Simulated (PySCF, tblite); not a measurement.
**C6H9FO: geometry, infrared bands and NMR shifts**

Wanted: the infrared bands and NMR shifts of C6H9FO (`CC[C@H](O)C1=C(F)C1`), by calculation.

Computed with tblite 0.8.0 and PySCF 2.14.0, with density-fitted response routines of our own, on a single molecule in the gas phase. Atoms are numbered from 0 throughout.

**1. The molecule as given**

17 atoms, charge 0, multiplicity 1; geometry from: force field or distance geometry start.

Bonds of the start (Å): C0–C1 1.52, C1–C2 1.55, C2–O3 1.42, C2–C4 1.48, C4–C5 1.34, C5–F6 1.34, C5–C7 1.45, C7–C4 1.45, C0–H8 1.10, C0–H9 1.10, C0–H10 1.09, C1–H11 1.09, C1–H12 1.08, C2–H13 1.09, O3–H14 0.97, C7–H15 1.08, C7–H16 1.07.

**2. Optimising the geometry with GFN2-xTB**

What the job is given:

```
{"job": {"kind": "relax", "xc": "GFN2-xTB", "basis": "xTB"}, "charge": 0, "multiplicity": 1}
C     -2.389300    -0.513100     0.353000
C     -1.269900     0.134700    -0.448100
C      0.114500    -0.140100     0.197300
O      0.151400     0.453600     1.487300
C      1.191800     0.462500    -0.612600
C      2.068000    -0.190300    -1.382400
F      2.038200    -1.528400    -1.443900
C      2.594400     0.606300    -0.287000
H     -3.351300    -0.325900    -0.139500
H     -2.461100    -0.102000     1.371500
H     -2.263400    -1.595500     0.425200
H     -1.458400     1.206800    -0.488300
H     -1.293000    -0.255100    -1.454500
H      0.257000    -1.216500     0.313400
H      0.047100     1.415400     1.388000
H      2.950000     0.064100     0.582400
H      3.067100     1.535400    -0.548900
```

On the command line:

```
> OMP_NUM_THREADS=1 python probes_run.py task.json out
```

This one command runs all jobs of the session in turn.

Output:

```text
step      E/eV     max force
  0    -709.47920    2.609
  1    -709.65661    1.888
  2    -709.80055    1.345
  3    -709.97865    1.335
  4    -710.10213    1.171
  5    -710.21174    0.922
  6    -710.33924    1.023
  7    -710.46893    0.914
  8    -710.57958    0.887
  9    -710.68910    0.763
 10    -710.75529    1.012
 11    -710.75965    1.292
 12    -710.81176    0.416
 13    -710.82830    0.344
 14    -710.86018    0.348
 15    -710.87807    0.469
 16    -710.90628    0.474
 17    -710.92869    0.363
 18    -710.95683    0.361
 19    -710.97211    0.254
 20    -710.98063    0.307
 21    -710.99147    0.302
 22    -711.00361    0.336
 23    -711.01455    0.247
 24    -711.02209    0.172
 25    -711.02771    0.219
 26    -711.03325    0.205
 27    -711.03987    0.441
 28    -711.04657    0.202
 29    -711.05344    0.196
 30    -711.06013    0.182
 31    -711.06689    0.231
 32    -711.07238    0.197
 33    -711.07575    0.155
 34    -711.07835    0.155
 35    -711.08122    0.137
 36    -711.08449    0.146
 37    -711.08750    0.116
 38    -711.08986    0.104
 39    -711.09194    0.113
 40    -711.09422    0.129
 41    -711.09663    0.146
 42    -711.09857    0.119
 43    -711.09996    0.075
 44    -711.10103    0.078
 45    -711.10214    0.085
 46    -711.10293    0.067
 47    -711.10340    0.052
 48    -711.10376    0.051
 49    -711.10415    0.048
 50    -711.10450    0.042
 51    -711.10477    0.038
 52    -711.10500    0.043
 53    -711.10527    0.050
 54    -711.10558    0.054
 55    -711.10585    0.049
 56    -711.10608    0.036
 57    -711.10631    0.033
 58    -711.10658    0.039
 59    -711.10687    0.044
 60    -711.10717    0.053
 61    -711.10752    0.063
 62    -711.10797    0.059
 63    -711.10848    0.056
 64    -711.10895    0.053
 65    -711.10930    0.048
 66    -711.10960    0.049
 67    -711.10994    0.046
 68    -711.11029    0.048
 69    -711.11063    0.046
 70    -711.11095    0.047
 71    -711.11127    0.042
 72    -711.11155    0.044
 73    -711.11178    0.036
 74    -711.11199    0.034
 75    -711.11222    0.055
 76    -711.11246    0.048
 77    -711.11267    0.030
 78    -711.11283    0.029
 79    -711.11297    0.041
 80    -711.11312    0.045
 81    -711.11325    0.032
 82    -711.11336    0.022
 83    -711.11344    0.020
 84    -711.11350    0.027
 85    -711.11355    0.022
 86    -711.11360    0.018
 87    -711.11366    0.019
 88    -711.11373    0.023
 89    -711.11382    0.030
 90    -711.11395    0.034
 91    -711.11418    0.044
 92    -711.11453    0.050
 93    -711.11490    0.046
 94    -711.11515    0.025
 95    -711.11525    0.021
 96    -711.11532    0.019
 97    -711.11538    0.018
 98    -711.11543    0.013
 99    -711.11545    0.012
100    -711.11547    0.009
```

Hardware: 1 thread of Arm Neoverse N1, shared host.

Relaxation path: (not every step is listed)

| step | energy from step 0 (eV) | largest force (eV/Å) |
| --- | --- | --- |
| 0 | 0.0000 | 2.6091 |
| 1 | -0.1774 | 1.8881 |
| 2 | -0.3214 | 1.3453 |
| 3 | -0.4995 | 1.3348 |
| 4 | -0.6229 | 1.1705 |
| 5 | -0.7325 | 0.9216 |
| 6 | -0.8600 | 1.0230 |
| 7 | -0.9897 | 0.9142 |
| 8 | -1.1004 | 0.8873 |
| 16 | -1.4271 | 0.4742 |
| 24 | -1.5429 | 0.1716 |
| 32 | -1.5932 | 0.1972 |
| 40 | -1.6150 | 0.1289 |
| 48 | -1.6246 | 0.0507 |
| 56 | -1.6269 | 0.0357 |
| 64 | -1.6298 | 0.0532 |
| 72 | -1.6323 | 0.0437 |
| 80 | -1.6339 | 0.0448 |
| 88 | -1.6345 | 0.0234 |
| 95 | -1.6360 | 0.0211 |
| 96 | -1.6361 | 0.0191 |
| 97 | -1.6362 | 0.0175 |
| 98 | -1.6362 | 0.0132 |
| 99 | -1.6363 | 0.0116 |
| 100 | -1.6363 | 0.0087 |

Distances of close pairs at the start and the end, largest changes first:

| bond | before (Å) | after (Å) | change (Å) |
| --- | --- | --- | --- |
| C4–C7 | 1.447 | 1.532 | +0.085 |
| C4–C5 | 1.337 | 1.295 | -0.042 |
| C5–C7 | 1.453 | 1.486 | +0.032 |
| C5–F6 | 1.340 | 1.321 | -0.019 |
| C2–O3 | 1.421 | 1.406 | -0.014 |
| C0–H9 | 1.101 | 1.087 | -0.013 |
| C1–H12 | 1.079 | 1.091 | +0.011 |
| C7–H16 | 1.075 | 1.086 | +0.011 |

The final coordinates are the input of the step that follows.

**3. Infrared spectrum with GFN2-xTB**

What the job is given:

```
{"job": {"kind": "ir", "xc": "GFN2-xTB", "basis": "xTB"}, "charge": 0, "multiplicity": 1}
C     -2.498907    -0.320479     0.280564
C     -1.178165    -0.016802    -0.414334
C      0.020891    -0.370223     0.490452
O      0.014243     0.362279     1.691046
C      1.283711    -0.175423    -0.258151
C      2.126153    -0.432892    -1.206912
F      2.477284    -1.145258    -2.262091
C      2.539607     0.698153    -0.337012
H     -3.334530    -0.006707    -0.339749
H     -2.551143     0.202762     1.232207
H     -2.589805    -1.386750     0.472779
H     -1.125888     1.045896    -0.666898
H     -1.095660    -0.590026    -1.338729
H     -0.061555    -1.420376     0.799330
H      0.170061     1.291781     1.485613
H      3.332013     0.559279     0.390412
H      2.464693     1.716816    -0.705442
```

Output:

```text
mode    cm-1     km/mol
  1      -6.8      1.20
  2      82.0      0.69
  3     105.7      0.67
  4     169.0      3.82
  5     199.1      0.15
  6     272.0      7.77
  7     288.6     89.89
  8     324.2      0.58
  9     337.0     55.62
 10     417.4      7.08
 11     482.9     31.98
 12     530.7     14.01
 13     732.2      7.07
 14     795.1     11.44
 15     831.8      2.37
 16     926.0     35.83
 17     981.2      0.34
 18    1014.3     41.61
 19    1047.5      7.14
 20    1049.5      7.85
 21    1070.3     66.00
 22    1095.1      2.46
 23    1111.1     90.62
 24    1192.2     14.55
 25    1203.8     23.26
 26    1231.9     12.90
 27    1257.7    138.38
 28    1263.6      2.85
 29    1326.5      8.83
 30    1339.0     38.64
 31    1412.2      1.94
 32    1479.5      0.16
 33    1489.0      3.54
 34    1492.8      3.29
 35    1500.8      3.97
 36    2001.0    119.66
 37    2909.5     16.62
 38    2964.4     40.47
 39    2994.4     23.10
 40    2997.6     54.04
 41    3020.5     48.55
 42    3041.3     42.73
 43    3042.8     34.72
 44    3047.2     22.06
 45    3533.0      8.45
```

Hardware: 1 thread of Arm Neoverse N1, shared host.

Which atoms move in the most intense modes:

| cm⁻¹ | km/mol | atoms |
| --- | --- | --- |
| 289 | 89.9 | H14 55 %, F6 14 % |
| 337 | 55.6 | H14 32 %, C7 16 %, O3 15 % |
| 1070 | 66.0 | H11 14 %, H13 14 %, H14 13 %, H10 10 % |
| 1111 | 90.6 | C2 30 %, C1 14 %, O3 13 %, H13 12 % |
| 1258 | 138.4 | C5 33 %, C4 20 %, C7 12 % |
| 2001 | 119.7 | C5 51 %, C4 44 % |
| 2998 | 54.0 | H16 81 %, H15 10 % |
| 3020 | 48.5 | H15 83 %, H16 12 % |

**4. NMR shieldings: PBE0/pcSseg-1**

Same as in step 3 but for these lines:

```diff
@@ -1,2 +1,2 @@
-{"job": {"kind": "ir", "xc": "GFN2-xTB", "basis": "xTB"}, "charge": 0, "multiplicity": 1}
+{"job": {"kind": "nmr", "xc": "PBE0", "basis": "pcSseg-1"}, "charge": 0, "multiplicity": 1}
 C     -2.498907    -0.320479     0.280564
```

Method: GIAO PBE0/pcSseg-1 NMR shielding, non-relativistic, gas phase.

Output:

```text
coarse grid: 14272 points
cycle   1  E = -408.3437472991  dE =  1.224e+00  |g| = 7.349e-01  |ddm| = 3.697e+00
cycle   2  E = -408.2687960335  dE =  7.495e-02  |g| = 9.845e-01  |ddm| = 1.640e+00
cycle   3  E = -408.4442800480  dE = -1.755e-01  |g| = 9.994e-02  |ddm| = 1.122e+00
cycle   4  E = -408.4460714606  dE = -1.791e-03  |g| = 4.387e-02  |ddm| = 1.610e-01
cycle   5  E = -408.4464475413  dE = -3.761e-04  |g| = 1.736e-02  |ddm| = 5.304e-02
cycle   6  E = -408.4465112433  dE = -6.370e-05  |g| = 5.192e-03  |ddm| = 1.928e-02
cycle   7  E = -408.4465173323  dE = -6.089e-06  |g| = 8.835e-04  |ddm| = 5.146e-03
final grid: 138408 points
cycle   8  E = -408.5121801431  dE = -4.257e-05  |g| = 1.040e-02  |ddm| = 4.141e-02
cycle   9  E = -408.5121617562  dE =  1.839e-05  |g| = 1.445e-02  |ddm| = 2.103e-02
cycle  10  E = -408.5122029210  dE = -4.116e-05  |g| = 1.653e-03  |ddm| = 1.259e-02
cycle  11  E = -408.5122034380  dE = -5.169e-07  |g| = 3.632e-04  |ddm| = 1.653e-03
cycle  12  E = -408.5122034607  dE = -2.278e-08  |g| = 1.882e-04  |ddm| = 5.041e-04
cycle  13  E = -408.5122034689  dE = -8.149e-09  |g| = 2.876e-05  |ddm| = 1.956e-04
cycle  14  E = -408.5122034691  dE = -1.813e-10  |g| = 8.938e-06  |ddm| = 4.554e-05
converged SCF energy = -408.5122034691

GIAO shielding tensors (ppm)
atom      isotropic    diamagn.    paramagn.     s11        s22        s33       span
  0 C      173.851     245.478     -71.627    160.902    173.032    187.618     26.715
  1 C      149.240     249.050     -99.810    133.007    147.150    167.563     34.556
  2 C      115.602     243.013    -127.411     94.701    115.901    136.204     41.502
  3 O      288.296     391.239    -102.942    246.457    264.395    354.037    107.580
  4 C       98.117     254.971    -156.854      2.553    143.118    148.679    146.126
  5 C       36.708     257.653    -220.945    -85.880     59.687    136.318    222.198
  6 F      327.269     472.378    -145.110    194.171    293.025    494.609    300.438
  7 C      163.922     252.241     -88.320    131.735    152.407    207.623     75.888
  8 H       30.623      27.783       2.841     25.960     27.935     37.975     12.015
  9 H       30.018      29.142       0.877     24.962     29.842     35.250     10.287
 10 H       30.809      28.996       1.813     26.472     28.610     37.345     10.874
 11 H       30.494      32.513      -2.019     26.515     30.881     34.085      7.570
 12 H       30.063      32.260      -2.196     24.846     30.659     34.684      9.838
 13 H       27.313      30.909      -3.596     24.588     26.655     30.696      6.109
 14 H       31.540      34.125      -2.586     24.209     27.843     42.566     18.357
 15 H       29.673      29.559       0.113     24.785     26.880     37.353     12.568
 16 H       29.807      30.806      -0.999     24.902     27.658     36.860     11.958
```

It took 50 s on 1 thread of Arm Neoverse N1, shared host; peak memory 0.82 GiB.

The references, computed at this level on geometries of the same kind, shield at (ppm): 1H TMS 31.72, 13C TMS 186.9, 19F CFCl3 170.9, 17O H2O 336.1. Their shielding less the atom's gives the shift. The references are single molecules in the gas phase, so shifts against H2O, NH3 or PH3 are not on the usual liquid scales. Atoms listed in one row are averaged.

| atoms | environment | σ (ppm) | δ (ppm) | δ scaled to CDCl3 |
| --- | --- | --- | --- | --- |
| C5 | fully substituted alkene carbon | 36.7 | 150.2 | 144.7 |
| C4 | fully substituted alkene carbon | 98.1 | 88.8 | 84.8 |
| C2 | allylic sp3 CH bonded to O | 115.6 | 71.3 | 67.7 |
| C1 | sp3 CH2 | 149.2 | 37.7 | 34.9 |
| C7 | three-membered-ring carbon | 163.9 | 23.0 | 20.5 |
| C0 | methyl carbon | 173.9 | 13.1 | 10.8 |
| H13 | hydrogen on an allylic sp3 CH bonded to O | 27.31 | 4.40 | 4.26 |
| H15 | hydrogen on a three-membered-ring carbon | 29.67 | 2.04 | 2.03 |
| H16 | hydrogen on a three-membered-ring carbon | 29.81 | 1.91 | 1.91 |
| H12 | hydrogen on an sp3 CH2 | 30.06 | 1.65 | 1.66 |
| H8, H9, H10 | hydrogen on a methyl carbon | 30.48 | 1.23 | 1.27 |
| H11 | hydrogen on an sp3 CH2 | 30.49 | 1.22 | 1.26 |
| H14 | hydrogen on an alcohol oxygen | 31.54 | 0.18 | – |
| O3 | alcohol oxygen | 288.3 | 47.8 | – |
| F6 | vinylic fluorine | 327.3 | -156.3 | – |

The scaled column applies a straight-line fit of computed shieldings to shifts measured in CDCl3, and one for carbons that bear F (root-mean-square error 0.16 ppm for H, 1.9 ppm for C).

The run also stored atomic charges by several schemes (e):

| atoms | Mulliken | IAO | Hirshfeld | ESP fit |
| --- | --- | --- | --- | --- |
| C0 | -0.26 | -0.42 | -0.12 | -0.28 |
| C1 | -0.25 | -0.26 | -0.07 | -0.13 |
| C2 | 0.07 | 0.08 | 0.05 | 0.62 |
| O3 | -0.44 | -0.54 | -0.22 | -0.67 |
| C4 | -0.13 | -0.07 | -0.02 | -0.37 |
| C5 | 0.23 | 0.27 | 0.07 | 0.28 |
| F6 | -0.22 | -0.22 | -0.06 | -0.15 |
| C7 | -0.19 | -0.28 | -0.10 | -0.26 |

Mayer bond orders: C0–C1 1.06, C1–C2 1.00, C2–O3 0.90, C2–C4 0.94, C4–C5 1.76, C5–F6 1.03, C5–C7 1.03, C7–C4 0.82.

Ring of atoms C4, C5, C7: NICS(0) -33.0, NICS(1) -5.2, NICS(1)zz -9.1 ppm.

Orbitals, density, ELF and potential are computed afterwards from the orbital file.

Frontier orbitals at PBE0/pcSseg-1, with the share of their density that lies nearest to each atom:

| orbital | energy (eV) | lies on |
| --- | --- | --- |
| HOMO | -7.00 | C4, C5 about 29 % each; H15, H16 about 9 % each; F6 8 % |
| LUMO | 0.51 | C4, C5 about 30 % each; F6 7 %; H13, H14 about 6 % each |

ELF in a plane through or near 7 of the atoms.

Ten even steps from '0' (0.00) to '9' (1.00):
```
0000000000000000000000000000
0000000000000000000000000000
0000000000000000000000000000
0000000000000000000000000000
0000000000002431000000000000
0000000000016885310010000000
0000488521016997620699500000
0001899854101566401999810000
0001699658743343104999500000
0000367328667558646566200000
0000247975227578468216410000
0000137825874136467566420000
0000002424761049971122100000
0000036773210069981000000000
0000268686100039960000000000
0000147886100002310000000000
0000001232000000000000000000
0000000000000000000000000000
0000000000000000000000000000
0000000000000000000000000000
```
The map spans 11.7 Å across and 9.7 Å up, centred on the molecule. Atoms in the plane (x, y in Å): C0 (2.5, -0.1), C4 (-1.3, -0.2), C5 (-2.2, -1.0), F6 (-2.7, -2.2), C7 (-2.6, 0.4), H9 (2.7, 0.9), H14 (0.0, 2.0).

log10 of the density (e/Å³) in the same plane.

Ten even steps from ' ' (-4.0) to '@' (1.0):
```
                                                        
                                                        
                          ......                        
                      ..::------::..                    
        ....::::::::::--++++++++==--::......            
      ..::------------++**######**==--------::..        
    ..--==++++++++====++##%%%%%%##++++++++++==::..      
    ::--++**####****++++**##%%##**++++**##**++--::      
  ..::==++##%%%%%%##############****##%%%%##++==--..    
    ::--++**%%@@%%%%%%%%####%%%%######%%%%##**==--::    
    ::--==**##%%%%%%%%%%######%%%%%%%%@@@@##**++--::    
    ..--==++##%%%%%%%%####**####%%%%####%%##**++--::    
      ::==++**%%%%%%##**++++**######******++++==::..    
      ::==**##%%%%##**++==++++**##**++======----::      
      ::==**%%@@@@##++==----==++++==----::::::..        
      ::==**##%%%%**++--::::--------::......            
        ::==++++++==--..    ........                    
          ::------::..                                  
                                                        
                                                        
```
The map spans 11.7 Å across and 9.7 Å up, centred on the molecule. Atoms in the plane (x, y in Å): C0 (2.5, -0.1), C4 (-1.3, -0.2), C5 (-2.2, -1.0), F6 (-2.7, -2.2), C7 (-2.6, 0.4), H9 (2.7, 0.9), H14 (0.0, 2.0).

On the surface of density 0.002 e/bohr³ the electrostatic potential runs from -1.41 V near O3 to 1.97 V near H14.

**5. Summary of results**

| quantity | value |
| --- | --- |
| strongest single infrared mode (GFN2-xTB) | 1258 cm⁻¹, 138 km/mol |
| zero-point energy (GFN2-xTB) | 85.2 kcal/mol |
| 13C shifts against TMS (PBE0/pcSseg-1) | 150.2, 88.8, 71.3, 37.7, 23.0, 13.1 ppm |
| 1H shifts against TMS (PBE0/pcSseg-1) | 4.40, 2.04, 1.91, 1.65, 1.23, 1.22, 0.18 ppm |
| 17O shifts against H2O (PBE0/pcSseg-1) | 47.8 ppm |
| 19F shifts against CFCl3 (PBE0/pcSseg-1) | -156.3 ppm |
| surface potential, least and greatest | -1.41 V and 1.97 V |

What this shows: The optimisation took 100 steps and gained 1.636 eV; among the bonded pairs, C4–C7 changed most, from 1.447 to 1.532 Å. The lowest mode is slightly imaginary (7i cm⁻¹), a soft motion within the noise of the Hessian, so the minimum is not strictly shown. The strongest single mode, at 1258 cm⁻¹, is spread over many atoms; the largest shares are those of C5, C4. GFN2-xTB is a fitted tight-binding method: band positions and strengths are rough. Its intensities can rank the bands wrongly. H13 (hydrogen on an allylic sp3 CH bonded to O) lies farthest downfield among hydrogen, at 4.40 ppm; its carbon carries O, an electronegative neighbour. At PBE0/pcSseg-1: The largest span, 300 ppm, is at F6, where the paramagnetic term is -145 ppm.
